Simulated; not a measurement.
# EuZn3 (AuCu3 type): the equilibrium volume, part 3 of 4

Aim: the volume at which the pressure of EuZn3 (AuCu3 type) vanishes. The cell was built by placing the elements on the sites of a structure type; the runs don't test whether it is the stable form.

DFT PBE+U (U_eff = 6 eV on Eu 4f), scalar-relativistic, plane waves, PAW. Earlier steps stand in the parts before.

**5. Stepping to 22.289 Å³/atom (PBE+U, 4×4×4 mesh)**

Input file input.yaml:

```yaml
crystal:
  lattice:
    - [4.4673594188, 0.0, 0.0]
    - [0.0, 4.4673594188, 0.0]
    - [0.0, 0.0, 4.4673594188]
  atoms:
    - { symbol: Eu, position: [0.0, 0.0, 0.0], spin: 7.66 }
    - { symbol: Zn, position: [0.0, 0.5, 0.5] }
    - { symbol: Zn, position: [0.5, 0.5, 0.0] }
    - { symbol: Zn, position: [0.5, 0.0, 0.5] }
basis:
  ecutwfc: 420
  ecutrho_ratio: 4
kpoints:
  mp_grid: { grid: [4, 4, 4] }
hamiltonian:
  xc: pbe
  hubbard:
    sites:
      - { species: Eu, l: f, u_eff: 6.0, starting_ns: start.occupation_matrices }
    ns_hold: { iters: 6 }
scf:
  occupations: { method: gaussian, width: 0.05 }
  lower_state_search: "off"
output:
  forces: true
  stress: true
  eigenvalues: true
  populations: true
  hubbard: { sites: [{ species: Eu, l: f }] }
magnetization:
  spin_polarized: true
```

The open shells start from the occupation matrices of the run at the neighbouring geometry (file start.occupation_matrices).

Command:

```
> dft run input.yaml --threads 2 --pin off --max-ram 2662MiB --backend cpu --events-out ev --progress --plain --runs-dir out
```

The program printed:

```text
Warning: RAYON_NUM_THREADS=2 ignored (pool sized by the plan → 2); use --threads N
Eu: projections on atomic orbitals take those of the free atom [Kr 4d10] 4f7 5s2 5p6 5d0 6s2, of charge +0.00 (hamiltonian.pseudopotentials.projection_atoms); the dataset's partial waves leave at most 1.0e-3 of an orbital's norm unspanned inside its sphere
Zn: projections on atomic orbitals take those of the free atom [Ar] 3d10 4s2, of charge +0.00 (hamiltonian.pseudopotentials.projection_atoms); the dataset's partial waves leave at most 6.8e-7 of an orbital's norm unspanned inside its sphere
hamiltonian.hubbard.sites[].starting_ns: atoms 0 take their starting occupation matrices from start.occupation_matrices, whose run converged (SHA-256 )
Engine: dft, aarch64-unknown-linux-gnu
Pseudopotentials: kind: paw
Pseudopotential: Eu, paw, valence charge 17, recommended cutoff 420 eV (normal), Eu.paw
Pseudopotential: Zn, paw, valence charge 12, recommended cutoff 420 eV (normal), Zn.paw
Functional definition: PBE
  parameter kappa = 0.804
  parameter beta = 0.06672455060314922
  exchange = pbe_x(kappa = kappa, mu = beta*pi^2/3)
  correlation = pbe_c(beta = beta)
Crystal: 4 atoms, lattice volume = 89.156 Å³
Basis set: ecut = 420 eV, 1743 PW (Γ), exchange–correlation on 60×60×60 points (8 copies of the dense FFT grid, shifted against one another)
Bands: 37, of which v1, the nominal top of the filled ones, is band 27 counted from 1 (26 counted from 0)
Symmetry: 48 space group operations
Space group: Pm-3m (ITA 221), of the structure as read, at distance tolerance 4.5e-5 Å
Magnetic group: BNS 221.92 (UNI 1594), of the structure as read, at distance tolerance 4.5e-5 Å
k-points: 10 of 64
Non-local potential: Eu, projectors of the file, l = 0: 3, l = 1: 2, l = 2: 2, l = 3: 3
Non-local potential: Zn, projectors of the file, l = 0: 2, l = 1: 2, l = 2: 3, l = 3: 1
PAW form: soft (Blöchl's): semilocal exchange-correlation on the pseudo side does not see the compensation charge
PAW one-centre angular grid: Eu, 590 points (default); XC on 64 Gauss nodes
PAW one-centre angular grid: Zn, 590 points (default); XC on 64 Gauss nodes
Initial density: superposition of atomic densities (chi_scale 0.1, normalization cell)
Starting moments: Σ|m| = 7.66 μB on 1 of 4 sites
Initial wavefunctions: pseudopotential atomic-orbital guess
Functional: x = pbe(κ = 0.804, μ = 0.2195149727645171), c = pbe(β = 0.06672455060314922)
SCF iter   1: F=—  HF=-18723.038158 eV  |F-HF|=—  |Δ(HF+E_count)|=         —  Δρ=2.04e-1 (↑2.04e-1 ↓1.54e-1)  dr2=6.82e0  dr2_m=2.56e1  M=8.531 μB ∫|m|=8.543 μB  β_m=1.00  ethr=3.10e-3  ⟨swp⟩=6.7  Hψ=3255  notcnv=0
preconditioner: auto → Kerker (q_TF=auto, 2.502 Å⁻¹)  [metal: Δε(μ)=0.041 eV  Ē_g=10.059 eV  σ=0.050 eV  W_gap=0.44  n_scr=26 (ndim 8)  ℏωp=28.1 eV  f_vac=0.000  D(μ)=5.10/eV (n_scr^D=56)]
spin=Collinear: Kerker preconditioning applied to the charge; magnetization (m = ρ↑ − ρ↓) channel mixes plain (no charge-response kernel on spin).
SCF iter   2: F=—  HF=-18716.636858 eV  |F-HF|=—  |Δ(HF+E_count)|=    6.40e0  Δρ=3.81e-2 (↑3.81e-2 ↓1.84e-2)  dr2=2.16e0  dr2_m=5.09e-1  M=8.156 μB ∫|m|=8.172 μB  β_m=1.00  ethr=3.10e-3  ⟨swp⟩=3.5  Hψ=2026  notcnv=0  defer=39
preconditioner: auto → Resta (q_TF=auto, 2.502 Å⁻¹)  ε∞=7.7  [insulator: Δε(μ)=0.185 eV  Ē_g=10.828 eV  σ=0.050 eV  W_gap=0.90  n_scr=26 (ndim 8)  ℏωp=28.1 eV  f_vac=0.000  D(μ)=1.66/eV (n_scr^D=6)  ε∞_Penn≈7.7]
spin=Collinear: Resta preconditioning applied to the charge; magnetization (m = ρ↑ − ρ↓) channel mixes plain (no charge-response kernel on spin).
SCF iter   3: F=—  HF=-18718.551194 eV  |F-HF|=—  |Δ(HF+E_count)|=    1.91e0  Δρ=8.04e-3 (↑8.04e-3 ↓6.22e-3)  dr2=4.74e-1  dr2_m=3.70e-3  M=8.007 μB ∫|m|=8.020 μB  β_m=1.00  ethr=3.10e-3  ⟨swp⟩=3.0  Hψ=1211  notcnv=0  defer=61
SCF iter   4: F=—  HF=-18720.833274 eV  |F-HF|=—  |Δ(HF+E_count)|=    2.28e0  Δρ=7.70e-3 (↑7.70e-3 ↓2.77e-3)  dr2=2.46e-2  dr2_m=1.75e-2  M=7.779 μB ∫|m|=7.812 μB  β_m=0.30  ethr=8.94e-4  ⟨swp⟩=3.9  Hψ=1686  notcnv=0  defer=64
SCF iter   5: F=—  HF=-18722.349998 eV  |F-HF|=—  |Δ(HF+E_count)|=    1.52e0  Δρ=4.37e-3 (↑1.50e-3 ↓4.37e-3)  dr2=1.05e-2  dr2_m=5.08e-3  M=7.766 μB ∫|m|=7.800 μB  β_m=1.00  ethr=4.64e-5  ⟨swp⟩=3.2  Hψ=1836  notcnv=0  defer=60
SCF iter   6: F=—  HF=-18722.982851 eV  |F-HF|=—  |Δ(HF+E_count)|=   6.33e-1  Δρ=2.17e-3 (↑1.49e-3 ↓2.17e-3)  dr2=4.35e-3  dr2_m=7.25e-4  M=7.709 μB ∫|m|=7.743 μB  β_m=1.00  ethr=1.98e-5  ⟨swp⟩=2.5  Hψ=1392  notcnv=0  defer=60
SCF iter   7: F=—  HF=-18723.328003 eV  |F-HF|=—  |Δ(HF+E_count)|=   3.45e-1  Δρ=8.05e-3 (↑8.05e-3 ↓5.75e-4)  dr2=4.53e-2  dr2_m=1.37e-2  M=7.669 μB ∫|m|=7.697 μB  β_m=0.30  ethr=8.20e-6  ⟨swp⟩=3.2  Hψ=1489  notcnv=0  defer=60
Mixer restart at iter 7: flushing history
SCF iter   8: F=—  HF=-18723.444084 eV  |F-HF|=—  |Δ(HF+E_count)|=         —  Δρ=1.59e-3 (↑1.59e-3 ↓7.06e-4)  dr2=7.04e-4  dr2_m=1.04e-3  M=7.676 μB ∫|m|=7.706 μB  β_m=0.30  ethr=8.20e-6  ⟨swp⟩=2.8  Hψ=1546  notcnv=0  defer=60
SCF iter   9: F=—  HF=-18723.505689 eV  |F-HF|=—  |Δ(HF+E_count)|=   6.16e-2  Δρ=9.65e-4 (↑9.65e-4 ↓7.85e-4)  dr2=5.73e-5  dr2_m=6.10e-4  M=7.671 μB ∫|m|=7.701 μB  β_m=0.30  ethr=1.33e-6  ⟨swp⟩=2.0  Hψ=1242  notcnv=0  defer=60
[... 1 line left out ...]
spin-set hold released at iteration 9 (site moments contracting): the magnetisation degrees of freedom join the quasi-Newton model from the next iteration; the mixer history was flushed
[... 27 lines left out ...]
SCF iter  37: F=—  HF=-18723.567126 eV  |F-HF|=—  |Δ(HF+E_count)|=   2.55e-4  Δρ=1.94e-4 (↑1.94e-4 ↓1.74e-4)  dr2=8.69e-6  dr2_m=2.56e-5  M=7.439 μB ∫|m|=7.467 μB  β_m=0.90  ethr=2.71e-9  ⟨swp⟩=3.8  Hψ=1707  notcnv=0  defer=59
SCF iter  38: F=—  HF=-18723.567046 eV  |F-HF|=—  |Δ(HF+E_count)|=   7.96e-5  Δρ=1.97e-4 (↑1.97e-4 ↓1.76e-4)  dr2=9.31e-6  dr2_m=2.61e-5  M=7.452 μB ∫|m|=7.481 μB  β_m=0.95  ethr=2.71e-9  ⟨swp⟩=2.6  Hψ=1233  notcnv=0  defer=59
SCF iter  39: F=—  HF=-18723.567029 eV  |F-HF|=—  |Δ(HF+E_count)|=   1.71e-5  Δρ=2.19e-4 (↑2.19e-4 ↓1.77e-4)  dr2=1.75e-5  dr2_m=2.80e-5  M=7.454 μB ∫|m|=7.483 μB  β_m=0.34  ethr=2.71e-9  ⟨swp⟩=2.1  Hψ=1221  notcnv=0  defer=59
SCF iter  40: F=—  HF=-18723.566900 eV  |F-HF|=—  |Δ(HF+E_count)|=   1.29e-4  Δρ=1.66e-4 (↑1.66e-4 ↓1.66e-4)  dr2=4.59e-6  dr2_m=2.17e-5  M=7.480 μB ∫|m|=7.508 μB  ethr=2.71e-9  ⟨swp⟩=9.2  Hψ=4026  notcnv=0
Mixer restart at iter 40: flushing history
iteration 40: the SCF's residuals had fallen too slowly under its mixing. It goes on by minimising its free energy, and can end on another state than longer mixing would; under `scf.algorithm: density_mixing` no SCF does so, but by `scf.convergence.dm_fallback`
SCF iter  41: F=—  HF=-18723.567498 eV  |F-HF|=—  |Δ(HF+E_count)|=   5.97e-4  Δρ=1.44e-4 (↑1.44e-4 ↓8.34e-5)  dr2=8.71e-6  dr2_m=9.66e-6  M=7.373 μB ∫|m|=7.401 μB  ethr=2.71e-9  ⟨swp⟩=6.2  Hψ=5114  notcnv=0
SCF iter  42: F=—  HF=-18723.567522 eV  |F-HF|=—  |Δ(HF+E_count)|=   2.40e-5  Δρ=2.53e-5 (↑2.53e-5 ↓9.04e-6)  dr2=6.51e-7  dr2_m=8.00e-8  M=7.366 μB ∫|m|=7.392 μB  ethr=2.71e-9  ⟨swp⟩=4.8  Hψ=2979  notcnv=0
SCF iter  43: F=—  HF=-18723.567521 eV  |F-HF|=—  |Δ(HF+E_count)|=   2.89e-7  Δρ=7.34e-6 (↑6.82e-6 ↓7.34e-6)  dr2=1.77e-7  dr2_m=1.85e-9  M=7.366 μB ∫|m|=7.392 μB  ethr=1.23e-9  ⟨swp⟩=2.9  Hψ=2389  notcnv=0
SCF iter  44: F=-18723.567521 eV  HF=-18723.567521 eV  |F-HF|=2.32e-9  |Δ(HF+E_count)|=   7.49e-8  Δρ=1.43e-6 (↑1.43e-6 ↓5.56e-7)  dr2=2.27e-9  dr2_m=2.54e-10  M=7.366 μB ∫|m|=7.392 μB  ethr=1.89e-10  ⟨swp⟩=3.2  Hψ=2543  notcnv=0
SCF iter  45: F=-18723.567521 eV  HF=-18723.567521 eV  |F-HF|=2.32e-9  |Δ(HF+E_count)|=  3.64e-12  Δρ=1.43e-6 (↑1.43e-6 ↓5.57e-7)  dr2=2.27e-9  dr2_m=2.53e-10  M=7.366 μB ∫|m|=7.392 μB  ethr=4.29e-12  ⟨swp⟩=2.3  Hψ=2547  notcnv=0
SCF 1 converged in 45 iterations: F = -18723.567521 eV  dr2 = 2.27e-9
SCF converged after 45 iterations
Magnetization: 7.3657 μB (30.1828 up, 22.8172 down)
Absolute magnetization: 7.3959 μB (∫|ρ↑−ρ↓|, with the PAW one-centre terms)
Spin contamination: 0.0126 ħ² per cell (⟨S²⟩ above its minimum at these occupations)
Per-site moments (μB) at R_I (Å): [(6.9169811692983325, 1.303046307350318), (0.042092783536265214, 1.303046307350318), (0.04209278353626424, 1.303046307350318), (0.042092783536264194, 1.303046307350318)]
Free energy (F): -18723.567521 eV
Harris-Foulkes:  -18723.567521 eV  (|F-HF|=2.32e-9)
Internal energy: -18723.562350 eV  (E = F + TS)
E sigma→0 (E₀):  -18723.564935 eV
Entropy (-TS):   -0.005172 eV (-1.293 meV/atom)
Fermi energy:    9.562524 eV
--- Per-component energies (eV) ---
  E_band       = 64.788825
  E_kinetic    = 744.430084
  E_local      = -6923.698250  (includes V_loc(G=0)·N_el)
  E_nonlocal   = 2307.946852
  E_hartree    = 2857.891747
  E_xc         = -588.457176
  E_vxc        = -357.747900  (∫ρ·V_xc dr)
  E_hubbard    = 0.175052  (on-site DFT+U / exact-exchange correction)
  E_vhub       = -20.527013  (the Hubbard potential's part of the band-sum identity)
  E_paw        = -11864.650874  (= ΣΔE_a)
  E_vpaw       = -1401.401998  (= ΣTr[D̂ρ^β])
  E_aug_tail   = -0.001079  (compensation charges beyond the density's cutoff)
  E_ewald      = -5257.198704
  E_smearing   = -0.005172  (= −TS)
  E_closure    = -0.000000  (closes the sum)
  Σ components = -18723.567521   (vs F -18723.567521, Δ=0.00e0)
--- Specified on-site occupations, and those of the state reported ---
  electrons in the specified blocks: 6.9492 specified, 6.9590 found
  site 0 (l=f) ↑: largest change of an orbital's occupation 0.0020; electrons 6.9394 specified, 6.9502 found; spectral distance 0.0041
  site 0 (l=f) ↓: largest change of an orbital's occupation 0.0004; electrons 0.0098 specified, 0.0089 found; spectral distance 0.0005
--- Forces (eV/Å), atoms counted from 1 ---
  atom   1  Eu     0.00000000     0.00000000     0.00000000
  atom   2  Zn     0.00000000     0.00000000     0.00000000
  atom   3  Zn     0.00000000    -0.00000000     0.00000000
  atom   4  Zn     0.00000000    -0.00000000     0.00000000
  max |Σ_I F_I| component: 5.67e-29 eV/Å
--- Stress (GPa, compression-positive) ---
        0.089201      -0.000000       0.000000
        0.000000       0.089201       0.000000
        0.000000      -0.000000       0.089201
  P = ⅓ Tr σ = 0.0892 GPa (0.892 kbar)
--- Band table (eV; the first three rows and the last of 20) ---
  k-point 0 ↑: bands = ["-30.9549", "-9.8360", "-9.8360", "-9.8360", "1.8607", "2.1363", "2.1363", "2.1363", "2.1467", "2.1530", "2.1530", "2.4254", "2.4254", "2.4254", "2.5844", "2.5844", "2.6464", "2.7121", "2.7121", "2.7121", "7.2032", "7.2032", "7.2032", "7.2514", "7.2514", "7.2514", "7.3413", "8.0929", "8.0929", "10.0485", "10.0485", "10.0485", "12.9865", "12.9865", "12.9865", "14.1196", "14.8723"]
[... 3 lines left out ...]
Occupation matrices written to <dir>
--- Löwdin populations: 4 sites ---
  site symbol       q [e]    m [muB]
     0     Eu     18.4831     7.3737
     1     Zn     11.2308    -0.0186
     2     Zn     11.2308    -0.0186
     3     Zn     11.2308    -0.0186
  spilling = 0.015559 (of n_electrons = 53.000000)
--- Occupation matrices: 1 shell (run DFT+U table (all-electron-ortho-atomic); ε = 2.46e-3) ---
  Eu0 f_4F: site group Oh (m-3m)
  Eu0 f_4F up     Tr n = 6.9502  λ = 0.992 0.992 0.992 0.994 0.994 0.994 0.994  [7× z3 0.14 (T1u 0.43) T1u(0.43)]
  Eu0 f_4F dn     Tr n = 0.0089  λ = 0.001 0.001 0.001 0.001 0.001 0.001 0.002  [7× z3 0.14 (T1u 0.43) T1u(0.43)]
  specified occupation → Eu0 f_4F up: matrix, ‖Δ‖_F = 0.0041, Tr Δ = -0.0107, displaced = 0.0054, d_λ = 0.0041; orbital distance = 0.0000
  specified occupation → Eu0 f_4F dn: matrix, ‖Δ‖_F = 0.0005, Tr Δ = +0.0010, displaced = 0.0005, d_λ = 0.0005; orbital distance = 0.0000
  Tr n, λ and their labels are of the run-group-symmetrised matrices; stabiliser: 48 of 96 elements of G0×{1,Θ} (closed), max defect 3.9e-15 at τ = 5.2e-4
```

Wall time 17 s (2 threads of Arm Neoverse V2, shared host); peak memory 0.47 GiB.

Read off: volume 22.289 Å³/atom, pressure 0.09 GPa, a metal on this mesh, spin moments in the atoms' spheres Eu 6.92 μB.

**6. The same volume on a finer mesh**

Changes to input.yaml since step 5:

```diff
@@ -6,3 +6,3 @@
   atoms:
-    - { symbol: Eu, position: [0.0, 0.0, 0.0], spin: 7.66 }
+    - { symbol: Eu, position: [0.0, 0.0, 0.0], spin: 7.61 }
     - { symbol: Zn, position: [0.0, 0.5, 0.5] }
@@ -14,9 +14,6 @@
 kpoints:
-  mp_grid: { grid: [4, 4, 4] }
+  mp_grid: { grid: [6, 6, 6] }
 hamiltonian:
   xc: pbe
-  hubbard:
-    sites:
-      - { species: Eu, l: f, u_eff: 6.0, starting_ns: start.occupation_matrices }
-    ns_hold: { iters: 6 }
+  hubbard: { sites: [{ species: Eu, l: f, u_eff: 6.0 }] }
 scf:
@@ -32 +29,7 @@
   spin_polarized: true
+checkpoint:
+  read: start.run
+  write: ck
+  compress: false
+  write_wavefunctions: false
+  write_every: 100000
```

It reads its starting density from start.run, saved by an earlier run on this cell.

Command:

```
> dft run input.yaml --threads 2 --pin off --max-ram 2662MiB --backend cpu --events-out ev --progress --plain --runs-dir out
```


```text
Warning: checkpoint.read: spin seed differs: saved 7476ff5f5365…, current abe310f6c247…; the loaded state replaces the seed-built initial guess (but the starting_ns of a DFT+U solve that opens without the state's occupation matrices), so the run may converge into the producing seed's [...]
Warning: RAYON_NUM_THREADS=2 ignored (pool sized by the plan → 2); use --threads N
[...]
     3     Zn     11.2342    -0.0210
  spilling = 0.015542 (of n_electrons = 53.000000)
--- Occupation matrices: 1 shell (run DFT+U table (all-electron-ortho-atomic); ε = 1.58e-4) ---
  Eu0 f_4F: site group Oh (m-3m)
  Eu0 f_4F up     Tr n = 6.9547  λ = 0.992 0.992 0.992 0.994 0.994 0.994 0.996  [3× z(x2-y2) 0.33 (T2u 1.00) T2u(1.00) | 3× z3 0.33 (T1u 1.00) T1u(1.00) | xyz 1.00 (A2u 1.00) A2u(1.00)]
  Eu0 f_4F dn     Tr n = 0.0099  λ = 0.001 0.001 0.001 0.002 0.002 0.002 0.002  [3× z3 0.33 (T1u 1.00) T1u(1.00) | 3× z(x2-y2) 0.33 (T2u 1.00) T2u(1.00) | xyz 1.00 (A2u 1.00) A2u(1.00)]
  Tr n, λ and their labels are of the run-group-symmetrised matrices; stabiliser: 48 of 96 elements of G0×{1,Θ} (closed), max defect 4.0e-15 at τ = 3.4e-5
```

It took 5.4 s on 2 threads of Arm Neoverse V2, shared host; peak memory 0.46 GiB.

In short: volume 22.289 Å³/atom, pressure 0.11 GPa, no gap, spin moments in the atoms' spheres Eu 6.95; Zn 0.06 μB.

[end of part 3 of 4]
